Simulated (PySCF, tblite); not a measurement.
# CH₆BO₂P: protonation, NMR shifts, part 2 of 4

tblite 0.8.0 and PySCF 2.14.0. Atoms count from 0.

### 8 Relaxing the molecule at PBE0-D3(BJ)/def2-SVP

This step treats CH₇BO₂P+, `COB(O)[PH3+]`.

What the job is given:

```
{"job": {"xc": "PBE0", "basis": "def2-SVP", "d3": "d3bj", "grid": 1, "kind": "geom"}, "charge": 1, "multiplicity": 1}
C      1.780598    -0.016246    -0.633540
O      0.378516     0.247927    -0.575256
B     -0.463709     0.137057     0.427325
O     -0.410826    -0.241987     1.692447
P     -2.262271     0.689731    -0.108403
H      2.067822     0.025782    -1.682507
H      2.324176     0.746184    -0.074736
H      2.005385    -1.003181    -0.228522
H      0.386056    -0.531607     2.142247
H     -3.283125     0.006279     0.502926
H     -2.511718     0.591461    -1.453734
H     -2.553259     2.001357     0.177051
```

What it wrote:

```text
step   0  E = -558.16178352  max force = 0.018767
step   1  E = -558.16509368  max force = 0.003573
step   2  E = -558.16521031  max force = 0.000407
step   3  E = -558.16521133  max force = 0.000129
optimisation converged
```

Wall time 32 s (1 thread of Intel Xeon Platinum 8259CL at 2.50GHz, shared host); peak memory 0.51 GiB.

Relaxation path:

| step | energy from step 0 (eV) | largest force component (eV/Å) |
| --- | --- | --- |
| 0 | 0.0000 | 0.9650 |
| 1 | -0.0901 | 0.1837 |
| 2 | -0.0932 | 0.0209 |
| 3 | -0.0933 | 0.0066 |

Close pairs (by a distance rule), those that changed most:

| bond | before (Å) | after (Å) | change (Å) |
| --- | --- | --- | --- |
| P4–H11 | 1.374 | 1.412 | +0.038 |
| P4–H9 | 1.372 | 1.410 | +0.038 |
| P4–H10 | 1.372 | 1.409 | +0.038 |
| B2–P4 | 1.956 | 1.989 | +0.032 |
| C0–H7 | 1.090 | 1.100 | +0.010 |
| C0–H6 | 1.090 | 1.100 | +0.009 |
| B2–O3 | 1.322 | 1.330 | +0.008 |
| C0–H5 | 1.088 | 1.096 | +0.007 |

The final coordinates are the input of the step that follows.

| at the end point | value |
| --- | --- |
| point group (found at 0.08 Å tolerance) | C1 |
| rotational constants (GHz, main isotopes) | 6.954, 2.228, 1.735 |

### 9 Single point (CH₇BO₂P+, COB(O)[PH3+]): wB97X-D3(BJ)/def2-TZVP

Geometry: PBE0-D3(BJ)/def2-SVP.

What the job is given:

```
{"job": {"kind": "sp", "xc": "wB97X", "basis": "def2-TZVP", "d3": "d3bj", "grid": 2}, "charge": 1, "multiplicity": 1}
C      1.793753    -0.034657    -0.539295
O      0.397025     0.256097    -0.610313
B     -0.473302     0.141530     0.375370
O     -0.424233    -0.249721     1.645790
P     -2.299538     0.714849    -0.163986
H      2.181357    -0.032193    -1.564259
H      2.309400     0.742190     0.043523
H      1.965744    -1.024806    -0.091568
H      0.423926    -0.522231     2.020872
H     -3.331505    -0.005081     0.472595
H     -2.533141     0.604243    -1.549543
H     -2.554459     2.067599     0.148155
```

What it wrote:

```text
coarse grid: 10312 points
cycle   1  E = -558.8482361433  dE =  9.086e-01  |g| = 8.077e-01  |ddm| = 2.377e+00
cycle   2  E = -558.8832168741  dE = -3.498e-02  |g| = 8.071e-01  |ddm| = 8.540e-01
cycle   3  E = -558.9864664929  dE = -1.032e-01  |g| = 6.027e-02  |ddm| = 3.478e-01
cycle   4  E = -558.9874700135  dE = -1.004e-03  |g| = 2.378e-02  |ddm| = 7.090e-02
cycle   5  E = -558.9875945220  dE = -1.245e-04  |g| = 9.489e-03  |ddm| = 2.297e-02
cycle   6  E = -558.9876126632  dE = -1.814e-05  |g| = 4.220e-03  |ddm| = 7.055e-03
cycle   7  E = -558.9876165131  dE = -3.850e-06  |g| = 7.301e-04  |ddm| = 2.906e-03
final grid: 94368 points
cycle   8  E = -558.9893759771  dE = -5.801e-05  |g| = 5.881e-03  |ddm| = 4.599e-02
cycle   9  E = -558.9893764164  dE = -4.394e-07  |g| = 5.812e-03  |ddm| = 5.581e-03
cycle  10  E = -558.9893814312  dE = -5.015e-06  |g| = 4.422e-04  |ddm| = 2.370e-03
cycle  11  E = -558.9893814673  dE = -3.615e-08  |g| = 2.373e-04  |ddm| = 4.680e-04
cycle  12  E = -558.9893814777  dE = -1.034e-08  |g| = 7.572e-05  |ddm| = 1.576e-04
cycle  13  E = -558.9893814789  dE = -1.228e-09  |g| = 2.359e-05  |ddm| = 5.921e-05
converged SCF energy = -558.9893814789
```

Wall time 16 s (1 thread of Intel Xeon Platinum 8259CL at 2.50GHz, shared host); peak memory 0.73 GiB.

### 10 Geometry optimisation with GFN2-xTB

This step treats CH7BO2P+, `C[OH+]B(O)P`.

What the job is given:

```
{"job": {"kind": "relax", "xc": "GFN2-xTB", "basis": "xTB"}, "charge": 1, "multiplicity": 1}
C      1.696400    -0.047100    -0.514900
O      0.323900     0.309400    -0.728200
B     -0.573400     0.203700     0.293400
O     -0.310800    -0.217400     1.524000
P     -2.370400     0.881000    -0.065700
H      2.218900     0.164900    -1.446800
H      2.147400     0.559000     0.286200
H      1.815900    -1.105200    -0.272200
H      0.621700    -0.486200     1.678600
H     -3.082700    -0.188100     0.549500
H     -2.460400     0.353800    -1.404400
H      0.315400     1.283900    -0.711500
```

What it wrote:

```text
step      E/eV     max force
  0    -467.00008    4.701
  1    -467.32911    1.855
  2    -467.45092    0.867
  3    -467.50206    0.685
  4    -467.53277    0.647
  5    -467.57709    0.714
  6    -467.60678    0.669
  7    -467.63568    0.536
  8    -467.65919    0.441
  9    -467.67593    0.304
 10    -467.68633    0.194
 11    -467.69054    0.161
 12    -467.69286    0.181
 13    -467.69547    0.153
 14    -467.69808    0.132
 15    -467.70030    0.127
 16    -467.70206    0.109
 17    -467.70376    0.151
 18    -467.70581    0.157
 19    -467.70824    0.166
 20    -467.71068    0.153
 21    -467.71227    0.111
 22    -467.71354    0.107
 23    -467.71461    0.091
 24    -467.71542    0.074
 25    -467.71599    0.070
 26    -467.71662    0.070
 27    -467.71753    0.109
 28    -467.71873    0.117
 29    -467.71975    0.078
 30    -467.72044    0.076
 31    -467.72107    0.068
 32    -467.72201    0.115
 33    -467.72327    0.110
 34    -467.72445    0.098
 35    -467.72544    0.100
 36    -467.72655    0.105
 37    -467.72823    0.139
 38    -467.73067    0.210
 39    -467.73313    0.248
 40    -467.73505    0.197
 41    -467.73638    0.085
 42    -467.73698    0.054
 43    -467.73740    0.054
 44    -467.73786    0.101
 45    -467.73822    0.044
 46    -467.73843    0.052
 47    -467.73851    0.026
 48    -467.73858    0.034
 49    -467.73868    0.053
 50    -467.73883    0.059
 51    -467.73901    0.052
 52    -467.73915    0.042
 53    -467.73928    0.039
 54    -467.73946    0.045
 55    -467.73966    0.044
 56    -467.73981    0.024
 57    -467.73988    0.022
 58    -467.73993    0.021
 59    -467.73998    0.022
 60    -467.74003    0.017
 61    -467.74007    0.017
 62    -467.74011    0.016
 63    -467.74014    0.014
 64    -467.74018    0.013
 65    -467.74021    0.015
 66    -467.74025    0.018
 67    -467.74028    0.016
 68    -467.74030    0.012
 69    -467.74032    0.009
```

Along the way: (not every step is listed)

| step | energy from step 0 (eV) | largest force (eV/Å) |
| --- | --- | --- |
| 0 | 0.0000 | 4.7006 |
| 1 | -0.3290 | 1.8551 |
| 2 | -0.4508 | 0.8669 |
| 3 | -0.5020 | 0.6854 |
| 4 | -0.5327 | 0.6467 |
| 5 | -0.5770 | 0.7145 |
| 6 | -0.6067 | 0.6687 |
| 7 | -0.6356 | 0.5360 |
| 8 | -0.6591 | 0.4411 |
| 13 | -0.6954 | 0.1535 |
| 18 | -0.7057 | 0.1575 |
| 23 | -0.7145 | 0.0914 |
| 28 | -0.7186 | 0.1165 |
| 33 | -0.7232 | 0.1095 |
| 38 | -0.7306 | 0.2104 |
| 43 | -0.7373 | 0.0537 |
| 48 | -0.7385 | 0.0344 |
| 53 | -0.7392 | 0.0392 |
| 58 | -0.7398 | 0.0210 |
| 63 | -0.7401 | 0.0136 |
| 64 | -0.7401 | 0.0135 |
| 65 | -0.7401 | 0.0149 |
| 66 | -0.7402 | 0.0181 |
| 67 | -0.7402 | 0.0162 |
| 68 | -0.7402 | 0.0121 |
| 69 | -0.7402 | 0.0092 |

Distances of close pairs at the start and the end, largest changes first:

| bond | before (Å) | after (Å) | change (Å) |
| --- | --- | --- | --- |
| O1–B2 | 1.364 | 1.495 | +0.131 |
| P4–H10 | 1.442 | 1.387 | -0.055 |
| B2–P4 | 1.954 | 1.905 | -0.048 |
| P4–H9 | 1.424 | 1.379 | -0.045 |
| B2–O3 | 1.327 | 1.293 | -0.034 |
| O3–H8 | 0.983 | 0.960 | -0.023 |
| C0–O1 | 1.434 | 1.451 | +0.017 |
| C0–H6 | 1.101 | 1.091 | -0.010 |

The final coordinates are the input of the step that follows.

### 11 Infrared spectrum with GFN2-xTB

What the job is given:

```
{"job": {"kind": "ir", "xc": "GFN2-xTB", "basis": "xTB"}, "charge": 1, "multiplicity": 1}
C      1.816655     0.091100    -0.472573
O      0.399517     0.331869    -0.672182
B     -0.670327     0.101055     0.345872
O     -0.385778    -0.508306     1.449961
P     -2.331011     0.956961    -0.027716
H      2.323553     0.178201    -1.431540
H      2.235267     0.807166     0.235676
H      1.937990    -0.925765    -0.102449
H      0.452248    -0.843619     1.776112
H     -3.136661     0.077263     0.664448
H     -2.538675     0.391813    -1.276938
H      0.238962     1.053874    -1.300702
```

What it wrote:

```text
mode    cm-1     km/mol
  1      90.4      7.24
  2     118.7      0.50
  3     149.5     15.09
  4     163.0      3.63
  5     239.4      8.12
  6     318.2     42.73
  7     363.5     81.26
  8     385.1    105.98
  9     574.9     46.03
 10     599.4    278.57
 11     663.4     79.25
 12     747.5      5.16
 13     769.2    109.27
 14     822.3    265.94
 15     960.0     53.47
 16    1053.0     70.79
 17    1086.9     16.31
 18    1099.7      4.09
 19    1221.6    126.12
 20    1388.4     38.22
 21    1417.5    191.03
 22    1430.7     58.41
 23    1436.9     48.84
 24    2330.5     53.43
 25    2437.4     35.47
 26    3019.0      0.37
 27    3046.9      0.51
 28    3051.6      2.80
 29    3374.4     85.29
 30    3535.0     69.72
ZPE 226.657  H(298)-E 250.155  G(298)-E 143.615 kJ/mol  S 357.34 J/(mol K)
```

Which atoms move in the most intense modes:

| cm⁻¹ | km/mol | atoms |
| --- | --- | --- |
| 364 | 81.3 | B2 34 %, O1 21 %, H11 16 %, H8 11 % |
| 385 | 106.0 | H11 37 %, P4 17 %, B2 15 % |
| 599 | 278.6 | H8 59 %, B2 13 %, O3 12 % |
| 769 | 109.3 | H9 40 %, H8 25 %, O3 14 %, H10 14 % |
| 822 | 265.9 | B2 39 %, H8 24 %, H9 20 %, O3 12 % |
| 1222 | 126.1 | H11 58 %, O1 12 % |
| 1418 | 191.0 | B2 52 %, O3 25 % |
| 3374 | 85.3 | H11 94 % |

### 12 Relaxing the molecule at PBE0-D3(BJ)/def2-SVP

This step treats CH₇BO₂P+, `C[OH+]B(O)P`.

The job, as its differences from that of step 11:

```diff
@@ -1,2 +1,2 @@
-{"job": {"kind": "ir", "xc": "GFN2-xTB", "basis": "xTB"}, "charge": 1, "multiplicity": 1}
+{"job": {"xc": "PBE0", "basis": "def2-SVP", "d3": "d3bj", "grid": 1, "kind": "geom"}, "charge": 1, "multiplicity": 1}
 C      1.816655     0.091100    -0.472573
```

What it wrote:

```text
step   0  E = -558.11860195  max force = 0.020190
step   1  E = -558.12177029  max force = 0.003716
step   2  E = -558.12192911  max force = 0.001054
step   3  E = -558.12196453  max force = 0.001175
step   4  E = -558.12200010  max force = 0.001030
step   5  E = -558.12203220  max force = 0.000559
step   6  E = -558.12204493  max force = 0.000305
optimisation converged
```

Wall time 36 s (1 thread of Intel Xeon Platinum 8259CL at 2.50GHz, shared host); peak memory 0.7 GiB.

Step by step:

| step | energy from step 0 (eV) | largest force component (eV/Å) |
| --- | --- | --- |
| 0 | 0.0000 | 1.0382 |
| 1 | -0.0862 | 0.1911 |
| 2 | -0.0905 | 0.0542 |
| 3 | -0.0915 | 0.0604 |
| 4 | -0.0925 | 0.0530 |
| 5 | -0.0933 | 0.0287 |
| 6 | -0.0937 | 0.0157 |

Distances of close pairs at the start and the end, largest changes first:

| bond | before (Å) | after (Å) | change (Å) |
| --- | --- | --- | --- |
| P4–H9 | 1.379 | 1.421 | +0.042 |
| P4–H10 | 1.387 | 1.427 | +0.040 |
| B2–O3 | 1.293 | 1.315 | +0.023 |
| C0–O1 | 1.451 | 1.467 | +0.016 |
| C0–H5 | 1.088 | 1.095 | +0.007 |
| C0–H7 | 1.089 | 1.096 | +0.007 |
| C0–H6 | 1.091 | 1.097 | +0.006 |
| B2–P4 | 1.905 | 1.909 | +0.004 |

The end geometry stands in the next job.

| at the end point | value |
| --- | --- |
| point group (found at 0.08 Å tolerance) | C1 |
| rotational constants (GHz, main isotopes) | 7.243, 2.145, 1.693 |

### 13 Single point (CH7BO2P+, C[OH+]B(O)P): wB97X-D3(BJ)/def2-TZVP

Geometry: PBE0-D3(BJ)/def2-SVP.

What the job is given:

```
{"job": {"kind": "sp", "xc": "wB97X", "basis": "def2-TZVP", "d3": "d3bj", "grid": 2}, "charge": 1, "multiplicity": 1}
C      1.830504    -0.070606    -0.408529
O      0.461787     0.436932    -0.554517
B     -0.704987     0.216145     0.352666
O     -0.492720    -0.484532     1.445393
P     -2.310512     1.138757    -0.112553
H      2.309836     0.010533    -1.389897
H      2.353040     0.533412     0.343239
H      1.753333    -1.125331    -0.122051
H      0.364540    -0.797030     1.755083
H     -3.143306     0.204209     0.559512
H     -2.419864     0.555127    -1.410187
H      0.346519     1.097166    -1.259455
```

What it wrote:

```text
coarse grid: 10312 points
cycle   1  E = -558.8372522333  dE =  8.909e-01  |g| = 6.887e-01  |ddm| = 2.332e+00
cycle   2  E = -558.8684232000  dE = -3.117e-02  |g| = 6.761e-01  |ddm| = 7.671e-01
cycle   3  E = -558.9441078743  dE = -7.568e-02  |g| = 8.013e-02  |ddm| = 3.232e-01
cycle   4  E = -558.9453356028  dE = -1.228e-03  |g| = 2.992e-02  |ddm| = 6.323e-02
cycle   5  E = -558.9455260412  dE = -1.904e-04  |g| = 1.081e-02  |ddm| = 2.520e-02
cycle   6  E = -558.9455501721  dE = -2.413e-05  |g| = 2.853e-03  |ddm| = 8.023e-03
cycle   7  E = -558.9455530773  dE = -2.905e-06  |g| = 8.491e-04  |ddm| = 3.530e-03
final grid: 94368 points
cycle   8  E = -558.9447391736  dE = -5.883e-05  |g| = 4.994e-03  |ddm| = 3.365e-02
cycle   9  E = -558.9447403403  dE = -1.167e-06  |g| = 4.458e-03  |ddm| = 4.515e-03
cycle  10  E = -558.9447433324  dE = -2.992e-06  |g| = 4.363e-04  |ddm| = 1.874e-03
cycle  11  E = -558.9447433739  dE = -4.152e-08  |g| = 1.730e-04  |ddm| = 4.688e-04
cycle  12  E = -558.9447433813  dE = -7.408e-09  |g| = 3.181e-05  |ddm| = 1.446e-04
converged SCF energy = -558.9447433813
```

It took 14 s on 1 thread of Intel Xeon Platinum 8259CL at 2.50GHz, shared host; peak memory 0.7 GiB.

### 14 Geometry optimisation with GFN2-xTB

This step treats CH₇BO₂P+, `COB([OH2+])P`.

What the job is given:

```
{"job": {"kind": "relax", "xc": "GFN2-xTB", "basis": "xTB"}, "charge": 1, "multiplicity": 1}
C      1.696400    -0.047100    -0.514900
O      0.323900     0.309400    -0.728200
B     -0.573400     0.203700     0.293400
O     -0.310800    -0.217400     1.524000
P     -2.370400     0.881000    -0.065700
H      2.218900     0.164900    -1.446800
H      2.147400     0.559000     0.286200
H      1.815900    -1.105200    -0.272200
H      0.621700    -0.486200     1.678600
H     -3.082700    -0.188100     0.549500
H     -2.460400     0.353800    -1.404400
H     -0.682400    -1.152700     1.649600
```

What it wrote:

```text
step      E/eV     max force
  0    -466.71109    6.270
  1    -467.29899    1.527
  2    -467.40270    0.752
  3    -467.44758    0.474
  4    -467.46138    0.343
  5    -467.48042    0.315
  6    -467.49124    0.298
  7    -467.50315    0.342
  8    -467.51377    0.425
  9    -467.52401    0.372
 10    -467.53404    0.307
 11    -467.54052    0.240
 12    -467.54421    0.164
 13    -467.54772    0.173
 14    -467.55057    0.165
 15    -467.55309    0.186
 16    -467.55578    0.148
 17    -467.55854    0.157
 18    -467.56114    0.139
 19    -467.56426    0.208
 20    -467.56818    0.258
 21    -467.57216    0.202
 22    -467.57661    0.173
 23    -467.58078    0.153
 24    -467.58431    0.138
 25    -467.58768    0.191
 26    -467.59067    0.151
 27    -467.59387    0.245
 28    -467.59644    0.130
 29    -467.59970    0.129
 30    -467.60164    0.185
 31    -467.60616    0.248
 32    -467.60873    0.194
 33    -467.61040    0.109
 34    -467.61150    0.124
 35    -467.61253    0.115
 36    -467.61408    0.085
 37    -467.61490    0.101
 38    -467.61593    0.091
 39    -467.61714    0.115
 40    -467.61861    0.155
 41    -467.62114    0.178
 42    -467.62372    0.251
 43    -467.62549    0.099
 44    -467.62712    0.265
 45    -467.62830    0.119
 46    -467.62901    0.068
 47    -467.62981    0.063
 48    -467.63047    0.073
 49    -467.63144    0.082
 50    -467.63292    0.109
 51    -467.63461    0.172
 52    -467.63361    0.444
 53    -467.63832    0.136
 54    -467.63966    0.096
 55    -467.64115    0.093
 56    -467.64272    0.161
 57    -467.64365    0.134
 58    -467.64515    0.075
 59    -467.64581    0.066
 60    -467.64658    0.079
 61    -467.64736    0.071
 62    -467.64805    0.071
 63    -467.64848    0.061
 64    -467.64877    0.049
 65    -467.64913    0.041
 66    -467.64946    0.040
 67    -467.64970    0.036
 68    -467.64984    0.046
 69    -467.64997    0.055
 70    -467.65015    0.052
 71    -467.65032    0.041
 72    -467.65043    0.025
 73    -467.65050    0.021
 74    -467.65060    0.023
 75    -467.65076    0.032
 76    -467.65097    0.039
 77    -467.65116    0.028
 78    -467.65126    0.024
 79    -467.65131    0.018
 80    -467.65136    0.020
 81    -467.65145    0.019
 82    -467.65155    0.027
 83    -467.65166    0.034
 84    -467.65177    0.036
 85    -467.65189    0.030
 86    -467.65201    0.027
 87    -467.65215    0.026
 88    -467.65228    0.024
 89    -467.65237    0.017
 90    -467.65240    0.010
 91    -467.65241    0.011
 92    -467.65243    0.011
 93    -467.65244    0.009
```

Relaxation path: (not every step is listed)

| step | energy from step 0 (eV) | largest force (eV/Å) |
| --- | --- | --- |
| 0 | 0.0000 | 6.2705 |
| 1 | -0.5879 | 1.5267 |
| 2 | -0.6916 | 0.7525 |
| 3 | -0.7365 | 0.4738 |
| 4 | -0.7503 | 0.3434 |
| 5 | -0.7693 | 0.3146 |
| 6 | -0.7801 | 0.2981 |
| 7 | -0.7921 | 0.3424 |
| 8 | -0.8027 | 0.4247 |
| 16 | -0.8447 | 0.1479 |
| 24 | -0.8732 | 0.1382 |
| 32 | -0.8976 | 0.1941 |
| 40 | -0.9075 | 0.1546 |
| 48 | -0.9194 | 0.0726 |
| 56 | -0.9316 | 0.1613 |
| 64 | -0.9377 | 0.0493 |
| 72 | -0.9393 | 0.0253 |
| 80 | -0.9403 | 0.0197 |
| 88 | -0.9412 | 0.0237 |
| 89 | -0.9413 | 0.0168 |
| 90 | -0.9413 | 0.0102 |
| 91 | -0.9413 | 0.0108 |
| 92 | -0.9413 | 0.0106 |
| 93 | -0.9413 | 0.0092 |

Close pairs (by a distance rule), those that changed most:

| bond | before (Å) | after (Å) | change (Å) |
| --- | --- | --- | --- |
| B2–O3 | 1.327 | 1.545 | +0.218 |
| O1–B2 | 1.364 | 1.281 | -0.083 |
| P4–H10 | 1.442 | 1.380 | -0.062 |
| B2–P4 | 1.954 | 1.904 | -0.050 |
| O3–H11 | 1.014 | 0.972 | -0.042 |
| P4–H9 | 1.424 | 1.387 | -0.037 |
| C0–O1 | 1.434 | 1.423 | -0.011 |
| C0–H6 | 1.101 | 1.091 | -0.010 |

The next job starts from the end point, and lists it.

[end of part 2 of 4]
